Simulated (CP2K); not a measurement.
**CH6NOSi (SMILES CO[SiH]N): a chain of runs**

Wanted: a geometry optimisation (AM1), then a geometry optimisation (AM1), then a structure relaxation (AM1), then a structure relaxation (AM1), then a structure relaxation (AM1), then a geometry optimisation (AM1) of CH6NOSi. 

Program for the calculation: CP2K 2026.2.

2 further runs of the same task are left out: 2 set aside as unsound or not needed.

### 1 The structure to begin with

CH6NOSi has 10 atoms, charge 0, and is taken as a doublet. SMILES: `CO[SiH]N`. One bond was lengthened or shortened from a relaxed shape. The run starts from this shape.

Bond lengths: C1–O2 1.384 Å, O2–Si3 1.641 Å, Si3–N4 1.551 Å, C1–H5 1.092 Å, C1–H6 1.095 Å, C1–H7 1.094 Å, Si3–H8 1.464 Å, N4–H9 1.008 Å, N4–H10 1.004 Å. Some angles: C1–O2–Si3 127.3°, O2–Si3–N4 100.7°, O2–C1–H5 108.2°, O2–C1–H6 111.1°, O2–C1–H7 111.4°, O2–Si3–H8 110.9°, N4–Si3–H8 109.3°, Si3–N4–H9 117.7°, Si3–N4–H10 119.6°, H5–C1–H6 108.9°.

### 2 A geometry optimisation at AM1 (held atoms (4, 3), held value 1.5506 angstrom, restraint k 0.5 a.u.) (run 1)

Input file run.inp:

```
&GLOBAL
  PROJECT run
  RUN_TYPE GEO_OPT
  PRINT_LEVEL LOW
&END GLOBAL

&FORCE_EVAL
  METHOD Quickstep
  &DFT
    MULTIPLICITY 2
    UKS T
    &QS
      METHOD AM1
      EPS_DEFAULT 1.0E-10
      &SE
        &COULOMB
          CUTOFF [angstrom] 50
          RC_RANGE [angstrom] 0
        &END COULOMB
        &EXCHANGE
          CUTOFF [angstrom] 50
          RC_RANGE [angstrom] 0
        &END EXCHANGE
      &END SE
    &END QS
    &POISSON
      PERIODIC NONE
      POISSON_SOLVER ANALYTIC
    &END POISSON
    &SCF
      SCF_GUESS ATOMIC
      EPS_SCF 1.0E-07
      MAX_SCF 100
      ADDED_MOS 2
      &DIAGONALIZATION
        ALGORITHM STANDARD
      &END DIAGONALIZATION
      &MIXING
        METHOD DIRECT_P_MIXING
        ALPHA 0.4
      &END MIXING
    &END SCF
    &PRINT
      &MOMENTS
        PERIODIC F
        REFERENCE COM
        MAX_MOMENT 1
      &END MOMENTS
      &MULLIKEN OFF
      &END MULLIKEN
      &HIRSHFELD OFF
      &END HIRSHFELD
    &END PRINT
  &END DFT
  &SUBSYS
    &CELL
      ABC 21 17.9 19.5
      PERIODIC NONE
    &END CELL
    &COORD
      C     -1.542444    -0.077935    -0.628631
      O     -0.170584     0.094395    -0.558121
      Si     0.830816    -0.385845     0.649279
      N      2.112810     0.411640     0.295910
      H     -1.906484     0.444615    -1.515241
      H     -1.802144    -1.138365    -0.710191
      H     -2.041674     0.331085     0.254999
      H      0.329246     0.056015     1.951829
      H      2.181670     0.802560    -0.630300
      H      3.005850     0.082070     0.615640
    &END COORD
    &TOPOLOGY
      &CENTER_COORDINATES
      &END CENTER_COORDINATES
    &END TOPOLOGY
    &COLVAR
      &DISTANCE
        ATOMS 4 3
      &END DISTANCE
    &END COLVAR
  &END SUBSYS
&END FORCE_EVAL

&MOTION
  &GEO_OPT
    OPTIMIZER BFGS
    MAX_ITER 100
    MAX_FORCE 0.001
    RMS_FORCE 6.7E-04
  &END GEO_OPT
  &CONSTRAINT
    &COLLECTIVE
      COLVAR 1
      INTERMOLECULAR T
      TARGET [angstrom] 1.5506
      &RESTRAINT
        K 0.5
      &END RESTRAINT
    &END COLLECTIVE
  &END CONSTRAINT
  &PRINT
    &TRAJECTORY
      &EACH
        GEO_OPT 1
      &END EACH
    &END TRAJECTORY
    &FORCES ON
      &EACH
        GEO_OPT 1
      &END EACH
    &END FORCES
    &RESTART OFF
    &END RESTART
    &RESTART_HISTORY OFF
    &END RESTART_HISTORY
  &END PRINT
&END MOTION
```

On the command line:

```console
$ OMP_NUM_THREADS=1 cp2k.psmp -i run.inp -o run.out
```

The program printed:

```text
CP2K| version string:                                       CP2K version 2026.2
[...]
 GLOBAL| Method name                                                        CP2K
[...]
 GLOBAL| Run type                                                        GEO_OPT
[...]
                             - Atoms:                                         10
[...]
                             - Spherical basis functions:                     22
[...]
 Number of electrons:                                                         13
[...]
     1 P_Mix/Diag. 0.40E+00    0.0     0.41157457       -23.8539863276 -2.39E+01
[...]
  *** SCF run converged in    27 steps ***
[...]
 ENERGY| Total FORCE_EVAL ( QS ) energy [hartree]            -30.208043110313714
[...]
 OPT| Step number                                                              0
[...]
 OPT| Total energy [hartree]                                      -30.2080431103
[...]
 OPT| Step number                                                             41
[...]
 OPT| Total energy [hartree]                                      -30.2444099346
[...]
    15 DIIS/Diag.  0.67E-07    0.0     0.00000008       -30.2471479617 -1.71E-13
  *** SCF run converged in    15 steps ***
  Core-core repulsion energy [eV]:                           1539.79778114181408
  Core Hamiltonian energy [eV]:                             -1330.23931026959394
  Two-electron integral energy [eV]:                        -2065.25044924765825
  Electronic energy [eV]:                                   -2362.86453489342330
  Total energy [eV]:                                         -823.06675375160921
  Atomic reference energy [eV]:                               819.85309122346177
  Heat of formation [kcal/mol]:                               -74.10882431755149
[...]
 ENERGY| Total FORCE_EVAL ( QS ) energy [hartree]            -30.244410266460314
[...]
```

It took 3.6 s on 1 thread of Intel Xeon 6975P-C (Granite Rapids), shared host; peak memory 0.19 GiB.

Step by step:

```
step  energy from the first frame kept (eV)
   1                                 0.0000
   3                                -0.2828
   5                                -0.3158
   7                                -0.3608
   9                                -0.3791
  11                                -0.3839
  13                                -0.3906
  15                                -0.4054
  17                                -0.4129
  19                                -0.4192
  21                                -0.4240
  23                                -0.4258
  25                                -0.4263
  27                                -0.4268
  29                                -0.4277
  31                                -0.4290
  33                                -0.4304
  35                                -0.4312
  37                                -0.4315
  39                                -0.4316
  41                                -0.4316
  43                                -0.4316
```

After the run. Bond lengths: C1–O2 1.390 Å, O2–Si3 1.786 Å, Si3–N4 1.590 Å, C1–H5 1.122 Å, C1–H6 1.122 Å, C1–H7 1.122 Å, Si3–H8 1.463 Å, N4–H9 0.990 Å, N4–H10 0.989 Å. Some angles: C1–O2–Si3 115.2°, O2–Si3–N4 111.2°, O2–C1–H5 106.4°, O2–C1–H6 110.8°, O2–C1–H7 111.6°, O2–Si3–H8 111.6°, N4–Si3–H8 115.9°, Si3–N4–H9 123.5°, Si3–N4–H10 126.2°, H5–C1–H6 109.3°.

### 3 A geometry optimisation at AM1 (held atoms (4, 3), held value 1.6367 angstrom, restraint k 0.5 a.u.) (run 2)

Input file calc.inp:

```
&GLOBAL
  PROJECT calc
  RUN_TYPE GEO_OPT
  PRINT_LEVEL LOW
&END

&FORCE_EVAL
  METHOD Quickstep
  &DFT
    CHARGE 0
    MULTIPLICITY 2
    LSD T
    &QS
      METHOD AM1
      EPS_DEFAULT 1.0E-10
      &SE
        &COULOMB
          CUTOFF [angstrom] 50
          RC_RANGE [angstrom] 0
        &END
        &EXCHANGE
          CUTOFF [angstrom] 50
          RC_RANGE [angstrom] 0
        &END
      &END
    &END
    &POISSON
      PERIODIC NONE
      POISSON_SOLVER ANALYTIC
    &END
    &SCF
      SCF_GUESS ATOMIC
      EPS_SCF 1.0E-07
      MAX_SCF 100
      ADDED_MOS 2
      &DIAGONALIZATION
        ALGORITHM STANDARD
      &END
      &MIXING
        METHOD DIRECT_P_MIXING
        ALPHA 0.4
      &END
    &END
    &PRINT
      &MOMENTS
        PERIODIC F
        REFERENCE COM
        MAX_MOMENT 1
      &END
      &MULLIKEN OFF
      &END
      &HIRSHFELD OFF
      &END
    &END
  &END
  &SUBSYS
    &CELL
      ABC [angstrom] 21.1 18 19.5
      PERIODIC NONE
    &END
    &COORD
      C     -1.613629    -0.122217    -0.609010
      O     -0.241769     0.050113    -0.538500
      Si     0.759631    -0.430127     0.668900
      N      2.112810     0.411640     0.295910
      H     -1.977669     0.400333    -1.495620
      H     -1.873329    -1.182647    -0.690570
      H     -2.112859     0.286803     0.274620
      H      0.258061     0.011733     1.971450
      H      2.181670     0.802560    -0.630300
      H      3.005850     0.082070     0.615640
    &END
    &TOPOLOGY
      &CENTER_COORDINATES
      &END
    &END
    &COLVAR
      &DISTANCE
        ATOMS 4 3
      &END
    &END
  &END
&END

&MOTION
  &GEO_OPT
    OPTIMIZER BFGS
    MAX_ITER 100
    MAX_FORCE 0.001
    RMS_FORCE 6.7E-04
  &END
  &CONSTRAINT
    &COLLECTIVE
      COLVAR 1
      INTERMOLECULAR T
      TARGET [angstrom] 1.6367
      &RESTRAINT
        K 0.5
      &END
    &END
  &END
  &PRINT
    &TRAJECTORY
      &EACH
        GEO_OPT 1
      &END
    &END
    &FORCES ON
      &EACH
        GEO_OPT 1
      &END
    &END
    &RESTART OFF
    &END
    &RESTART_HISTORY OFF
    &END
  &END
&END
```

On the command line:

```console
$ OMP_NUM_THREADS=1 cp2k.psmp -i calc.inp -o calc.out
```

The program printed:

```text
CP2K| version string:                                       CP2K version 2026.2
[...]
 GLOBAL| Method name                                                        CP2K
[...]
 GLOBAL| Run type                                                        GEO_OPT
[...]
                             - Atoms:                                         10
[...]
                             - Spherical basis functions:                     22
[...]
 Number of electrons:                                                         13
[...]
     1 P_Mix/Diag. 0.40E+00    0.0     0.41153506       -23.9058021247 -2.39E+01
[...]
  *** SCF run converged in    25 steps ***
[...]
 ENERGY| Total FORCE_EVAL ( QS ) energy [hartree]            -30.224628319974801
[...]
 OPT| Step number                                                              0
[...]
 OPT| Total energy [hartree]                                      -30.2246283200
[...]
 OPT| Step number                                                             87
[...]
 OPT| Total energy [hartree]                                      -30.2523782891
[...]
    18 DIIS/Diag.  0.53E-07    0.0     0.00000005       -30.2526103892 -1.85E-13
  *** SCF run converged in    18 steps ***
  Core-core repulsion energy [eV]:                           1544.22768084746781
  Core Hamiltonian energy [eV]:                             -1329.65710019317521
  Two-electron integral energy [eV]:                        -2075.57194923775887
  Electronic energy [eV]:                                   -2367.44307481205487
  Total energy [eV]:                                         -823.21539396458695
  Atomic reference energy [eV]:                               819.85309122346177
  Heat of formation [kcal/mol]:                               -77.53654933024661
[...]
 ENERGY| Total FORCE_EVAL ( QS ) energy [hartree]            -30.252378755533911
[...]
```

Wall time 5.1 s (1 thread of Intel Xeon 6975P-C (Granite Rapids), shared host); peak memory 0.19 GiB.

The path in brief:

```
step  energy from the first frame kept (eV)
   1                                 0.0000
   5                                -0.2134
   9                                -0.2649
  13                                -0.2779
  17                                -0.2988
  21                                -0.3053
  25                                -0.3066
  29                                -0.3079
  33                                -0.3108
  37                                -0.3112
  41                                -0.3113
  45                                -0.3115
  49                                -0.3125
  53                                -0.3132
  57                                -0.3125
  61                                -0.3147
  65                                -0.3157
  69                                -0.3164
  73                                -0.3177
  77                                -0.3189
  81                                -0.3199
  85                                -0.3203
  89                                -0.3204
```

After the run. Bond lengths: C1–O2 1.392 Å, O2–Si3 1.776 Å, Si3–N4 1.648 Å, C1–H5 1.122 Å, C1–H6 1.121 Å, C1–H7 1.121 Å, Si3–H8 1.460 Å, N4–H9 0.988 Å, N4–H10 0.987 Å. Some angles: C1–O2–Si3 115.6°, O2–Si3–N4 111.5°, O2–C1–H5 106.3°, O2–C1–H6 111.4°, O2–C1–H7 110.9°, O2–Si3–H8 113.4°, N4–Si3–H8 114.4°, Si3–N4–H9 123.1°, Si3–N4–H10 125.7°, H5–C1–H6 109.5°.

### 4 A geometry optimisation at AM1 (held atoms (4, 3), held value 1.7229 angstrom, restraint k 0.5 a.u.) (run 3)

Input file qs.inp:

```
&FORCE_EVAL
 METHOD QUICKSTEP
 &DFT
  MULTIPLICITY 2
  SPIN_POLARIZED T
  &QS
   METHOD AM1
   EPS_DEFAULT 1.0E-10
   &SE
    &COULOMB
     CUTOFF [angstrom] 50
     RC_RANGE [angstrom] 0
    &END COULOMB
    &EXCHANGE
     CUTOFF [angstrom] 50
     RC_RANGE [angstrom] 0
    &END EXCHANGE
   &END SE
  &END QS
  ! isolated system
  &POISSON
   PERIODIC NONE
   POISSON_SOLVER ANALYTIC
  &END POISSON
  &SCF
   SCF_GUESS ATOMIC
   EPS_SCF 1.0E-07
   MAX_SCF 100
   ADDED_MOS 2
   &DIAGONALIZATION
    ALGORITHM STANDARD
   &END DIAGONALIZATION
   &MIXING
    METHOD DIRECT_P_MIXING
    ALPHA 0.4
   &END MIXING
  &END SCF
  &PRINT
   &MOMENTS
    PERIODIC F
    REFERENCE COM
    MAX_MOMENT 1
   &END MOMENTS
   &MULLIKEN OFF
   &END MULLIKEN
   &HIRSHFELD OFF
   &END HIRSHFELD
  &END PRINT
 &END DFT
 ! atoms, cell and kinds
 &SUBSYS
  ! box in angstrom
  &CELL
   ABC 21.2 18 19.5
   PERIODIC NONE
  &END CELL
  &COORD
   C     -1.684897    -0.166550    -0.589365
   O     -0.313037     0.005780    -0.518855
   Si     0.688363    -0.474460     0.688545
   N      2.112810     0.411640     0.295910
   H     -2.048937     0.356000    -1.475975
   H     -1.944597    -1.226980    -0.670925
   H     -2.184127     0.242470     0.294265
   H      0.186793    -0.032600     1.991095
   H      2.181670     0.802560    -0.630300
   H      3.005850     0.082070     0.615640
  &END COORD
  &TOPOLOGY
   &CENTER_COORDINATES
   &END CENTER_COORDINATES
  &END TOPOLOGY
  &COLVAR
   &DISTANCE
    ATOMS 4 3
   &END DISTANCE
  &END COLVAR
 &END SUBSYS
&END FORCE_EVAL

&MOTION
 &GEO_OPT
  OPTIMIZER BFGS
  MAX_ITER 100
  MAX_FORCE 0.001
  RMS_FORCE 6.7E-04
 &END GEO_OPT
 &CONSTRAINT
  &COLLECTIVE
   COLVAR 1
   INTERMOLECULAR T
   TARGET [angstrom] 1.7229
   &RESTRAINT
    K 0.5
   &END RESTRAINT
  &END COLLECTIVE
 &END CONSTRAINT
 ! extra output
 &PRINT
  &TRAJECTORY
   &EACH
    GEO_OPT 1
   &END EACH
  &END TRAJECTORY
  &FORCES ON
   &EACH
    GEO_OPT 1
   &END EACH
  &END FORCES
  &RESTART OFF
  &END RESTART
  &RESTART_HISTORY OFF
  &END RESTART_HISTORY
 &END PRINT
&END MOTION

&GLOBAL
 PROJECT qs
 RUN_TYPE GEO_OPT
 PRINT_LEVEL LOW
&END GLOBAL
```

On the command line:

```console
$ OMP_NUM_THREADS=1 cp2k.psmp -i qs.inp > qs.out 2>&1
```

The program printed:

```text
CP2K| version string:                                       CP2K version 2026.2
[...]
 GLOBAL| Method name                                                        CP2K
[...]
 GLOBAL| Run type                                                        GEO_OPT
[...]
                             - Atoms:                                         10
[...]
                             - Spherical basis functions:                     22
[...]
 Number of electrons:                                                         13
[...]
     1 P_Mix/Diag. 0.40E+00    0.0     0.41149126       -23.9443822166 -2.39E+01
[...]
  *** SCF run converged in    26 steps ***
[...]
 ENERGY| Total FORCE_EVAL ( QS ) energy [hartree]            -30.228610327980810
[...]
 OPT| Step number                                                              0
[...]
 OPT| Total energy [hartree]                                      -30.2286103280
[...]
 OPT| Step number                                                             38
[...]
 OPT| Total energy [hartree]                                      -30.2518684404
[...]
    16 DIIS/Diag.  0.76E-07    0.0     0.00000007       -30.2521106815 -2.49E-13
  *** SCF run converged in    16 steps ***
  Core-core repulsion energy [eV]:                           1525.87262154449695
  Core Hamiltonian energy [eV]:                             -1329.10089751606733
  Two-electron integral energy [eV]:                        -2039.94704050804967
  Electronic energy [eV]:                                   -2349.07441777009217
  Total energy [eV]:                                         -823.20179622559522
  Atomic reference energy [eV]:                               819.85309122346177
  Heat of formation [kcal/mol]:                               -77.22297799497863
[...]
 ENERGY| Total FORCE_EVAL ( QS ) energy [hartree]            -30.251869373715490
[...]
```

Wall time 2.7 s (1 thread of Intel Xeon 6975P-C (Granite Rapids), shared host); peak memory 0.19 GiB.

Step by step:

```
step  energy from the first frame kept (eV)
   1                                 0.0000
   3                                -0.1235
   5                                -0.1503
   7                                -0.1799
   9                                -0.2009
  11                                -0.2053
  13                                -0.2155
  15                                -0.2256
  17                                -0.2313
  19                                -0.2360
  21                                -0.2375
  23                                -0.2380
  25                                -0.2385
  27                                -0.2394
  29                                -0.2407
  31                                -0.2416
  33                                -0.2424
  35                                -0.2431
  37                                -0.2433
  39                                -0.2433
  40                                -0.2433
```

After the run. Bond lengths: C1–O2 1.392 Å, O2–Si3 1.778 Å, Si3–N4 1.711 Å, C1–H5 1.122 Å, C1–H6 1.122 Å, C1–H7 1.122 Å, Si3–H8 1.459 Å, N4–H9 0.984 Å, N4–H10 0.984 Å. Some angles: C1–O2–Si3 115.5°, O2–Si3–N4 108.8°, O2–C1–H5 106.3°, O2–C1–H6 110.6°, O2–C1–H7 111.7°, O2–Si3–H8 113.3°, N4–Si3–H8 113.9°, Si3–N4–H9 122.6°, Si3–N4–H10 124.8°, H5–C1–H6 109.4°.

(Part 1 of 2 ends here.)
